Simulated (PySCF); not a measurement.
# C6H7FO: a tour of settings

Aim: see how C6H7FO (`CC1=COC=C[C@@H]1F`) answers to the choice of functional, basis, grid and SCF options.

Computed with PySCF 2.14.0, with density-fitted response routines of our own, on a single molecule in the gas phase. Atoms are numbered from 0 throughout.

### 1 The starting structure

15 atoms, charge 0, multiplicity 1; geometry from: GFN2-xTB.

Bonds of the start (Å): C0–C1 1.49, C1–C2 1.33, C2–O3 1.36, O3–C4 1.35, C4–C5 1.33, C5–C6 1.49, C6–F7 1.41, C6–C1 1.50, C0–H8 1.09, C0–H9 1.09, C0–H10 1.09, C2–H11 1.08, C4–H12 1.08, C5–H13 1.08, C6–H14 1.10.

### 2 Nuclear shieldings: PBE0/pcSseg-1

What the job is given:

```
{"job": {"kind": "nmr", "xc": "PBE0", "basis": "pcSseg-1"}, "charge": 0, "multiplicity": 1}
C     -2.077295     0.150622     0.230006
C     -0.590753     0.235822     0.102965
C      0.078959     1.382004     0.197772
O      1.429152     1.519630     0.111344
C      2.138649     0.385192    -0.067266
C      1.614188    -0.831388    -0.171729
C      0.136942    -1.044573    -0.192434
F     -0.243205    -1.499889    -1.476341
H     -2.344224    -0.495751     1.066284
H     -2.511310     1.133439     0.388457
H     -2.499372    -0.285512    -0.674509
H     -0.400385     2.331349     0.385639
H      3.200256     0.581329    -0.084033
H      2.246271    -1.691619    -0.309423
H     -0.182287    -1.862665     0.471357
```

With the program's defaults for keys left out, this is: GIAO PBE0/pcSseg-1 NMR shielding, non-relativistic, gas phase.

On the command line:

```sh
$ OMP_NUM_THREADS=1 python probes_run.py task.json out
```

The driver reads the jobs from task.json and runs them one after another.

Standard output:

```text
coarse grid: 13032 points
cycle   1  E = -407.2411043227  dE =  1.327e+00  |g| = 6.395e-01  |ddm| = 3.575e+00
cycle   2  E = -407.1931946745  dE =  4.791e-02  |g| = 8.663e-01  |ddm| = 1.305e+00
cycle   3  E = -407.3157661881  dE = -1.226e-01  |g| = 8.701e-02  |ddm| = 8.491e-01
cycle   4  E = -407.3170179230  dE = -1.252e-03  |g| = 3.454e-02  |ddm| = 1.075e-01
cycle   5  E = -407.3172563305  dE = -2.384e-04  |g| = 7.144e-03  |ddm| = 4.098e-02
cycle   6  E = -407.3172636944  dE = -7.364e-06  |g| = 3.381e-03  |ddm| = 6.275e-03
cycle   7  E = -407.3172658596  dE = -2.165e-06  |g| = 4.036e-04  |ddm| = 2.420e-03
final grid: 127664 points
cycle   8  E = -407.3829981132  dE = -3.774e-05  |g| = 1.189e-02  |ddm| = 3.314e-02
cycle   9  E = -407.3829583236  dE =  3.979e-05  |g| = 1.898e-02  |ddm| = 2.275e-02
cycle  10  E = -407.3830243129  dE = -6.599e-05  |g| = 2.522e-03  |ddm| = 1.507e-02
cycle  11  E = -407.3830258652  dE = -1.552e-06  |g| = 4.783e-04  |ddm| = 2.560e-03
cycle  12  E = -407.3830259101  dE = -4.493e-08  |g| = 1.710e-04  |ddm| = 5.908e-04
cycle  13  E = -407.3830259165  dE = -6.382e-09  |g| = 1.843e-05  |ddm| = 1.695e-04
cycle  14  E = -407.3830259165  dE = -5.684e-11  |g| = 9.738e-06  |ddm| = 2.748e-05
converged SCF energy = -407.3830259165

GIAO shielding tensors (ppm)
atom      isotropic    diamagn.    paramagn.     s11        s22        s33       span
  0 C      168.440     244.295     -75.855    152.954    164.608    187.758     34.804
  1 C       68.142     266.007    -197.865    -31.182     73.071    162.537    193.719
  2 C       41.220     250.192    -208.972    -50.481     71.515    102.627    153.108
  3 O      138.227     395.197    -256.970     16.477     56.537    341.668    325.191
  4 C       35.904     249.454    -213.550    -64.700     57.864    114.548    179.248
  5 C       79.526     258.593    -179.067    -21.049     99.368    160.260    181.308
  6 C      102.760     237.893    -135.132     61.365     83.175    163.740    102.374
  7 F      315.682     476.225    -160.543    231.111    299.482    416.453    185.342
  8 H       29.909      28.446       1.463     25.982     27.521     36.225     10.244
  9 H       30.079      29.215       0.863     25.851     28.665     35.721      9.870
 10 H       29.143      28.281       0.862     24.222     28.319     34.887     10.665
 11 H       24.896      31.417      -6.521     21.247     25.331     28.109      6.863
 12 H       24.729      28.484      -3.755     21.353     25.688     27.147      5.794
 13 H       26.150      30.358      -4.208     23.770     26.996     27.683      3.913
 14 H       25.948      30.134      -4.186     23.972     25.148     28.723      4.752
```

Wall time 40 s (1 thread of Intel Xeon Platinum 8259CL at 2.50GHz, shared host); peak memory 0.76 GiB.

Shifts follow as δ = σ(reference) − σ, with reference shieldings (ppm) from runs at the same level and on the same kind of geometry: 1H TMS 31.72, 13C TMS 186.9, 19F CFCl3 170.9, 17O H2O 336.1. The references are single molecules in the gas phase, so shifts against H2O, NH3, PH3, H3PO4 or CFCl3 are not on the usual liquid scales and can be off by tens of ppm. Atoms listed in one row are averaged.

| atoms | environment | σ (ppm) | δ (ppm) | δ scaled to CDCl3 |
| --- | --- | --- | --- | --- |
| C4 | alkene carbon bearing oxygen | 35.9 | 151.0 | 145.5 |
| C2 | alkene carbon bearing oxygen | 41.2 | 145.7 | 140.3 |
| C1 | β carbon of an enol-ether or enamine type C=C | 68.1 | 118.8 | 114.0 |
| C5 | β carbon of an enol-ether or enamine type C=C | 79.5 | 107.4 | 102.9 |
| C6 | allylic sp3 CH bonded to F | 102.8 | 84.2 | 80.2 |
| C0 | allylic methyl carbon | 168.4 | 18.5 | 16.1 |
| H12 | hydrogen on an alkene carbon bearing oxygen | 24.73 | 6.99 | 6.69 |
| H11 | hydrogen on an alkene carbon bearing oxygen | 24.90 | 6.82 | 6.54 |
| H14 | hydrogen on an allylic sp3 CH bonded to F | 25.95 | 5.77 | 5.54 |
| H13 | hydrogen on a β carbon of an enol-ether or enamine type C=C | 26.15 | 5.57 | 5.35 |
| H8, H9, H10 | hydrogen on an allylic methyl carbon | 29.71 | 2.01 | 2.00 |
| O3 | ether oxygen | 138.2 | 197.9 | – |
| F7 | fluorine on an sp3 carbon | 315.7 | -144.7 | – |


Charges from the same density, by scheme (e):

| atoms | Mulliken | IAO | Hirshfeld | ESP fit |
| --- | --- | --- | --- | --- |
| C0 | -0.13 | -0.42 | -0.12 | -0.63 |
| C1 | -0.51 | -0.06 | -0.03 | -0.10 |
| C2 | 0.30 | 0.03 | 0.02 | 0.10 |
| O3 | -0.41 | -0.27 | -0.08 | -0.30 |
| C4 | 0.22 | 0.06 | 0.03 | 0.25 |
| C5 | -0.26 | -0.24 | -0.09 | -0.69 |
| C6 | 0.33 | 0.16 | 0.05 | 0.66 |
| F7 | -0.35 | -0.36 | -0.15 | -0.32 |

Mayer bond orders: C0–C1 1.06, C1–C2 1.77, C2–O3 1.00, O3–C4 1.03, C4–C5 1.79, C5–C6 1.05, C6–F7 0.86, C6–C1 1.01.

Ring of atoms C1, C2, O3, C4, C5, C6: NICS(0) -1.1, NICS(1) -3.4, NICS(1)zz -3.4 ppm (means of both faces; NICS(1) differs between them: -4.4 and -2.3).

The fields below are evaluated on a grid from the run's orbitals.

Frontier orbitals at PBE0/pcSseg-1, with the share of their density that lies nearest to each atom:

| orbital | energy (eV) | lies on |
| --- | --- | --- |
| HOMO | -6.86 | C1 24 %; O3 20 %; C5 17 % |
| LUMO | 0.00 | C1, C4, C5 about 20 % each; C2 13 % |

ELF in a plane through or near 11 of the atoms.

Ten even steps from '0' (0.00) to '9' (1.00):
```
0000000000000000000000000000
0000000000000000000000000000
0000000000000000000000000000
0000000000000000000000000000
0000000010000000000000000000
0000018997000210000000000000
0000059999313652000000000000
0000039998584243002321000000
0000002671585366235642000000
0000000167544783771243000000
0001688634710328681375200000
0004999933632687447999820000
0003999956877125106999920000
0000484106647469800799500000
0000000017983499960021000000
0000000014640199980000000000
0000000001100069930000000000
0000000000000000000000000000
0000000000000000000000000000
0000000000000000000000000000
```
The map spans 11.5 Å across and 9.8 Å up, centred on the molecule. Atoms in the plane (x, y in Å): C0 (2.1, 0.0), C1 (0.6, -0.2), C2 (0.1, -1.4), O3 (-1.3, -1.7), C4 (-2.1, -0.6), C5 (-1.7, 0.7), C6 (-0.2, 1.0), H9 (2.6, -0.9), H11 (0.6, -2.3), H12 (-3.1, -0.9), H13 (-2.4, 1.5).

log10 of the density (e/Å³) in the same plane.

Values, 10 rows by 14 columns:
```
-4.0 -4.0 -4.0 -4.0 -4.0 -4.0 -4.0 -4.0 -4.0 -4.0 -4.0 -4.0 -4.0 -4.0
-4.0 -4.0 -4.0 -4.0 -4.0 -4.0 -3.7 -3.6 -4.0 -4.0 -4.0 -4.0 -4.0 -4.0
-4.0 -4.0 -3.7 -2.6 -2.2 -2.4 -2.0 -1.8 -2.5 -3.3 -3.6 -4.0 -4.0 -4.0
-4.0 -4.0 -2.7 -1.1 -0.2 -0.7 -0.4 -0.3 -1.4 -1.9 -2.0 -2.7 -3.8 -4.0
-4.0 -4.0 -2.6 -1.1  0.0  1.1  0.3  0.2 -0.6 -0.2 -0.6 -1.7 -3.0 -4.0
-4.0 -3.2 -1.6 -0.4  0.2  0.1 -0.8  0.3  0.3  0.6 -0.1 -1.3 -2.8 -4.0
-4.0 -3.1 -1.4 -0.2 -0.1  0.5  0.2  0.9 -0.5 -0.6 -0.3 -1.4 -3.0 -4.0
-4.0 -4.0 -2.7 -2.1 -1.2  0.2 -0.3  0.0 -0.4 -1.9 -2.1 -2.8 -3.9 -4.0
-4.0 -4.0 -4.0 -3.8 -2.6 -1.9 -2.1 -1.6 -1.7 -2.8 -3.8 -4.0 -4.0 -4.0
-4.0 -4.0 -4.0 -4.0 -4.0 -4.0 -4.0 -3.6 -3.7 -4.0 -4.0 -4.0 -4.0 -4.0
```
The map spans 11.5 Å across and 9.8 Å up, centred on the molecule. Atoms in the plane (x, y in Å): C0 (2.1, 0.0), C1 (0.6, -0.2), C2 (0.1, -1.4), O3 (-1.3, -1.7), C4 (-2.1, -0.6), C5 (-1.7, 0.7), C6 (-0.2, 1.0), H9 (2.6, -0.9), H11 (0.6, -2.3), H12 (-3.1, -0.9), H13 (-2.4, 1.5).

On the surface of density 0.002 e/bohr³ the electrostatic potential runs from -1.31 V near F7 to 1.16 V near H12.

### 3 Excited states and response: PBE0/def2-SVPD

Same as in step 2 but for these lines:

```diff
@@ -1,2 +1,2 @@
-{"job": {"kind": "nmr", "xc": "PBE0", "basis": "pcSseg-1"}, "charge": 0, "multiplicity": 1}
+{"job": {"kind": "uv", "xc": "PBE0", "basis": "def2-SVPD", "nstates": 6, "ntriplets": 2}, "charge": 0, "multiplicity": 1}
 C     -2.077295     0.150622     0.230006
```

Level: TDDFT PBE0/def2-SVPD, vertical, gas phase, core orbitals frozen in the response.

Standard output:

```text
coarse grid: 13032 points
cycle   1  E = -407.0166431729  dE =  1.253e+00  |g| = 5.939e-01  |ddm| = 7.160e+00
cycle   2  E = -406.9674652468  dE =  4.918e-02  |g| = 8.176e-01  |ddm| = 2.059e+00
cycle   3  E = -407.0857305688  dE = -1.183e-01  |g| = 9.145e-02  |ddm| = 1.017e+00
cycle   4  E = -407.0871426210  dE = -1.412e-03  |g| = 3.646e-02  |ddm| = 2.272e-01
cycle   5  E = -407.0874133432  dE = -2.707e-04  |g| = 8.175e-03  |ddm| = 8.178e-02
cycle   6  E = -407.0874222825  dE = -8.939e-06  |g| = 4.310e-03  |ddm| = 1.722e-02
cycle   7  E = -407.0874257081  dE = -3.426e-06  |g| = 9.300e-04  |ddm| = 7.396e-03
final grid: 127664 points
cycle   8  E = -407.1524964836  dE = -3.575e-05  |g| = 1.196e-02  |ddm| = 2.255e-01
cycle   9  E = -407.1524434671  dE =  5.302e-05  |g| = 2.018e-02  |ddm| = 4.931e-02
cycle  10  E = -407.1525247373  dE = -8.127e-05  |g| = 2.455e-03  |ddm| = 3.308e-02
cycle  11  E = -407.1525262867  dE = -1.549e-06  |g| = 4.440e-04  |ddm| = 5.598e-03
cycle  12  E = -407.1525263249  dE = -3.822e-08  |g| = 1.663e-04  |ddm| = 8.647e-04
cycle  13  E = -407.1525263307  dE = -5.778e-09  |g| = 2.344e-05  |ddm| = 3.203e-04
cycle  14  E = -407.1525263308  dE = -7.117e-11  |g| = 1.419e-05  |ddm| = 7.051e-05
converged SCF energy = -407.1525263308

Static polarisability (au): isotropic 72.274, principal 52.360 77.304 87.156

Singlet excitations
state   eV       nm        f      main configurations
  1   5.8159    213.2   0.07745   H->L 0.98
  2   6.2952    197.0   0.05497   H->L+1 0.76, H-1->L 0.21
  3   6.4819    191.3   0.00870   H->L+2 0.95
  4   7.0398    176.1   0.00713   H->L+3 0.87
  5   7.3266    169.2   0.01656   H->L+4 0.88
  6   7.4659    166.1   0.04649   H-1->L+1 0.94

Triplet excitations (Tamm-Dancoff, eV): 4.2211 4.5206
```

Wall time 51 s (1 thread of Intel Xeon Platinum 8259CL at 2.50GHz, shared host); peak memory 0.85 GiB.

Frontier orbitals and where they lie:

| orbital | eV | atoms |
| --- | --- | --- |
| HOMO−3 | -9.58 | F7 38 %, C6 15 %, H14 10 % |
| HOMO−2 | -9.44 | F7 26 %, C6 18 %, C1 16 % |
| HOMO−1 | -8.04 | C4 25 %, C5 23 %, C2 18 % |
| HOMO | -6.90 | C1 21 %, O3 21 %, C5 15 % |
| LUMO | -0.07 | C5 22 %, C4 20 %, C1 16 % |
| LUMO+1 | 0.37 | C2 17 %, O3 12 %, C4 12 % |
| LUMO+2 | 0.71 | C2 15 %, C4 13 %, C0 11 % |

With each of the 6 states as a Gaussian band of 0.4 eV half-width at 1/e, the curve within the window shown has maxima at 208 nm (ε 3,900), 168 nm (ε 2,600) L/(mol cm). Beyond the last state computed it falls off for lack of states. The curve at chosen wavelengths:

nm, ε (L/mol/cm) and a bar:
```
      160       1284 ########
      163       2037 ##############
      166       2537 ##################
      169       2565 ###################
      172       2185 ################
      176       1486 ##########
      179       1131 #######
      182       1059 ######
      185       1282 ########
      188       1728 ############
      191       2277 ################
      194       2803 #####################
      197       3229 ########################
      201       3623 ############################
      204       3811 #############################
      207       3911 ##############################
      210       3897 ##############################
      213       3733 #############################
      216       3408 ##########################
      219       2947 ######################
      222       2408 #################
      226       1685 ###########
      229       1211 #######
      232        827 ####
      235        538 ##
      238        335
```

Leading natural transition orbitals of singlet state 1: the hole lies on C1 24 %; O3 22 %; C2, C5 about 13 % each; the particle on C4, C5 about 21 % each; C1 15 %; C2 9 %.

Ground-state properties from the same run:

| property | computed |
| --- | --- |
| dipole moment (D) | 1.78 |
| polarisability (Å³) | 10.71 |
| HOMO–LUMO gap (eV) | 6.83 |
| −ε(HOMO) (eV) | 6.90 |

### 4 TDDFT and polarisability: HCTH407/aug-cc-pVDZ

Same as in step 3 but for these lines:

```diff
@@ -1,2 +1,2 @@
-{"job": {"kind": "uv", "xc": "PBE0", "basis": "def2-SVPD", "nstates": 6, "ntriplets": 2}, "charge": 0, "multiplicity": 1}
+{"job": {"kind": "uv", "xc": "HCTH407", "basis": "aug-cc-pVDZ", "nstates": 1, "ntriplets": 2, "tda": false, "scf": {"guess": "sap"}}, "charge": 0, "multiplicity": 1}
 C     -2.077295     0.150622     0.230006
```

Method: TDDFT HCTH407/aug-cc-pVDZ, vertical, gas phase, core orbitals frozen in the response.

Standard output:

```text
final grid: 127664 points
cycle   1  E = -378.8031132801  dE =  2.569e+01  |g| = 7.083e+00  |ddm| = 2.236e+03
cycle   2  E = -325.1733308219  dE =  5.363e+01  |g| = 1.403e+01  |ddm| = 2.177e+03
cycle   3  E = -402.0480892030  dE = -7.687e+01  |g| = 4.639e+00  |ddm| = 1.829e+02
cycle   4  E = -404.5278781305  dE = -2.480e+00  |g| = 3.629e+00  |ddm| = 2.178e+01
cycle   5  E = -406.7921645841  dE = -2.264e+00  |g| = 2.231e+00  |ddm| = 8.783e+00
cycle   6  E = -407.2713691814  dE = -4.792e-01  |g| = 1.606e+00  |ddm| = 5.844e+00
cycle   7  E = -407.7808829726  dE = -5.095e-01  |g| = 5.924e-01  |ddm| = 4.662e+00
cycle   8  E = -407.7899147848  dE = -9.032e-03  |g| = 5.416e-01  |ddm| = 2.858e+00
cycle   9  E = -407.8689224438  dE = -7.901e-02  |g| = 7.908e-02  |ddm| = 1.266e+00
cycle  10  E = -407.8702913265  dE = -1.369e-03  |g| = 3.562e-02  |ddm| = 3.399e-01
cycle  11  E = -407.8705511946  dE = -2.599e-04  |g| = 1.655e-02  |ddm| = 1.307e-01
cycle  12  E = -407.8706172419  dE = -6.605e-05  |g| = 3.373e-03  |ddm| = 5.157e-02
cycle  13  E = -407.8706197439  dE = -2.502e-06  |g| = 1.436e-03  |ddm| = 1.144e-02
cycle  14  E = -407.8706202056  dE = -4.617e-07  |g| = 4.893e-04  |ddm| = 4.129e-03
cycle  15  E = -407.8706202570  dE = -5.139e-08  |g| = 1.112e-04  |ddm| = 1.385e-03
cycle  16  E = -407.8706202592  dE = -2.236e-09  |g| = 4.594e-05  |ddm| = 3.917e-04
cycle  17  E = -407.8706202596  dE = -4.090e-10  |g| = 1.956e-05  |ddm| = 1.451e-04
converged SCF energy = -407.8706202596

Static polarisability (au): isotropic 76.672, principal 55.304 82.287 92.426

Singlet excitations
state   eV       nm        f      main configurations
  1   5.1873    239.0   0.02890   H->L+2 0.49, H->L+1 0.37, H->L 0.12

Triplet excitations (Tamm-Dancoff, eV): 4.1404 4.5488
```

Run time: 95 s. Hardware: 1 thread of Intel Xeon Platinum 8259CL at 2.50GHz, shared host; peak memory 0.74 GiB.

In short: HOMO -5.88 eV, LUMO -1.19 eV; lowest singlet 5.19 eV.

(Part 1 of 2 ends here.)
